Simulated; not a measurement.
## Molecular dynamics of Mg$_{12}$ClO$_{12}$

Input file:

```yaml
crystal:
  lattice:
    - [6.008003, 0.0, 0.0]
    - [3.004002, 5.203084, 0.0]
    - [0.0, 0.0, 19.131893]
  atoms:
    - { symbol: Mg, position: [0.0, 0.0, 0.0522687] }
    - { symbol: O, position: [0.3333333, 0.8333333, 0.11637] }
    - { symbol: Mg, position: [0.0, 0.5, 0.0522687] }
    - { symbol: O, position: [0.3333333, 0.3333333, 0.11637] }
    - { symbol: Mg, position: [0.5, 0.0, 0.0522687] }
    - { symbol: O, position: [0.8333333, 0.8333333, 0.11637] }
    - { symbol: Mg, position: [0.5, 0.5, 0.0522687] }
    - { symbol: O, position: [0.8333333, 0.3333333, 0.11637] }
    - { symbol: Mg, position: [0.65320673, 0.66972596, 0.19075316] }
    - { symbol: O, position: [0.99173184, 0.50611789, 0.23997476] }
    - { symbol: Mg, position: [0.65921753, 0.17342405, 0.18554755] }
    - { symbol: O, position: [0.9983527, 0.00440123, 0.24549432] }
    - { symbol: Mg, position: [0.16694944, 0.65685042, 0.18917993] }
    - { symbol: O, position: [0.47962802, 0.49402043, 0.23755835] }
    - { symbol: Mg, position: [0.16731601, 0.1522766, 0.19531] }
    - { symbol: O, position: [0.4855235, 1.00811395, 0.245025] }
    - { symbol: Mg, position: [0.32888704, 0.34027467, 0.31159634] }
    - { symbol: O, position: [0.66625859, 0.17233579, 0.36931365] }
    - { symbol: Mg, position: [0.31466339, 0.83097727, 0.39005607] }
    - { symbol: O, position: [0.6803192, 0.65956548, 0.37316371] }
    - { symbol: Mg, position: [0.81630859, 0.34460708, 0.30993383] }
    - { symbol: O, position: [0.16983247, 0.17333085, 0.36029159] }
    - { symbol: Mg, position: [0.83819879, 0.83220454, 0.31719721] }
    - { symbol: O, position: [0.15084408, 0.63728704, 0.37599323] }
    - { symbol: Cl, position: [0.66936377, 0.19470269, 0.45714919], spin: 1.0 }
magnetization:
  spin_polarized: true
basis:
  ecutwfc: 420.0
kpoints:
  mp_grid: { grid: [2, 2, 1] }
hamiltonian:
  xc: pbe
  dispersion: d3bj
  pseudopotentials: { kind: paw, paw: { folder: soft_1 } }
scf:
  occupations: { method: fermi_dirac, width: 0.02 }
  lower_state_search: "off"
md:
  timestep: 1
  n_steps: 170
  ensemble: nvt_langevin
  temperature: 750.0
  initial_velocities: maxwell_boltzmann
  seed: 853319
  friction: 0.01
  constraints: [{ sites: [0, 1, 2, 3, 4, 5, 6, 7] }]
```

Run as:

```bash
$ dft run input.yaml --threads 4 --pin off --max-ram 10240MiB --backend cpu --events-out ev --progress --plain --runs-dir out
```

It goes on from the last frame of an earlier run, with new velocities.

Output, in part (step lines):

```
md step     0: t =     0.00 fs  T =   750.0 K  F+E_penalty+E_count = -30996.15439680 eV  E_kin = 1.648065 eV  (33 SCF iters)
md step     1: t =     1.00 fs  T =   775.3 K  F+E_penalty+E_count = -30996.16730989 eV  E_kin = 1.703614 eV  (15 SCF iters)
md step     2: t =     2.00 fs  T =   732.2 K  F+E_penalty+E_count = -30996.17516775 eV  E_kin = 1.608978 eV  (16 SCF iters)
md step     3: t =     3.00 fs  T =   734.6 K  F+E_penalty+E_count = -30996.17388786 eV  E_kin = 1.614237 eV  (16 SCF iters)
md step     4: t =     4.00 fs  T =   715.8 K  F+E_penalty+E_count = -30996.16105541 eV  E_kin = 1.572883 eV  (14 SCF iters)
md step     5: t =     5.00 fs  T =   707.7 K  F+E_penalty+E_count = -30996.13717142 eV  E_kin = 1.555069 eV  (14 SCF iters)
md step     6: t =     6.00 fs  T =   709.8 K  F+E_penalty+E_count = -30996.10522378 eV  E_kin = 1.559747 eV  (14 SCF iters)
md step     7: t =     7.00 fs  T =   702.1 K  F+E_penalty+E_count = -30996.06318359 eV  E_kin = 1.542852 eV  (13 SCF iters)
[... lines left out ...]
md step   170: t =   170.00 fs  T =   879.1 K  F+E_penalty+E_count = -30994.61746255 eV  E_kin = 1.931800 eV  (17 SCF iters)
```

The steps, from the saved trajectory:

```tsv
time (fs)	T (K)	potential energy less start (eV)
0	750	0.000
5	708	0.017
10	699	0.231
15	600	0.431
20	605	0.554
25	567	0.703
30	553	0.736
35	597	0.623
40	643	0.510
45	624	0.547
50	510	0.716
55	470	0.891
60	476	0.984
65	501	1.021
70	620	0.907
75	824	0.698
80	831	0.680
85	762	1.066
90	532	1.459
95	503	1.524
100	549	1.327
105	683	1.090
110	758	0.847
115	888	0.583
120	939	0.439
125	837	0.471
130	840	0.571
135	760	0.810
140	647	0.978
145	854	0.950
150	958	0.762
155	991	0.607
160	977	0.701
165	927	1.130
170	879	1.537
```

All steps were run. A run of 0.17 ps of so small a system gives no equilibrium averages. Limits of this set-up: coarse k mesh, thin slab, slab without dipole correction, a typed lattice constant that wasn't relaxed here.

Mean squared displacements from the first frame to the last: Mg 0.05 Å², O 0.06 Å², Cl 0.44 Å².

Last frame:

```xyz
25
Lattice="6.0080 0.0000 0.0000 3.0040 5.2031 0.0000 0.0000 0.0000 19.1319" Properties=species:S:1:pos:R:3
Mg 0.000 0.000 1.000
O 4.506 4.336 2.226
Mg 1.502 2.602 1.000
O 3.004 1.734 2.226
Mg 3.004 0.000 1.000
O 7.510 4.336 2.226
Mg 4.506 2.602 1.000
O 6.008 1.734 2.226
Mg 6.216 3.455 3.859
O 7.562 2.563 4.599
Mg 4.608 0.969 3.470
O 6.249 -0.017 4.607
Mg 3.160 3.476 3.578
O 4.695 2.470 4.691
Mg 1.603 0.772 3.505
O 6.255 5.486 4.518
Mg 3.288 1.885 6.015
O 4.549 0.629 7.173
Mg 4.452 4.202 7.621
O 5.938 3.382 6.872
Mg 6.270 1.613 5.979
O 1.859 0.918 6.950
Mg 7.402 4.175 6.051
O 2.833 3.481 7.134
Cl 4.959 0.454 8.755
```

The run took 42 min on 4 threads of Arm Neoverse V1, with other jobs on the host, peak memory 1.8 GiB.
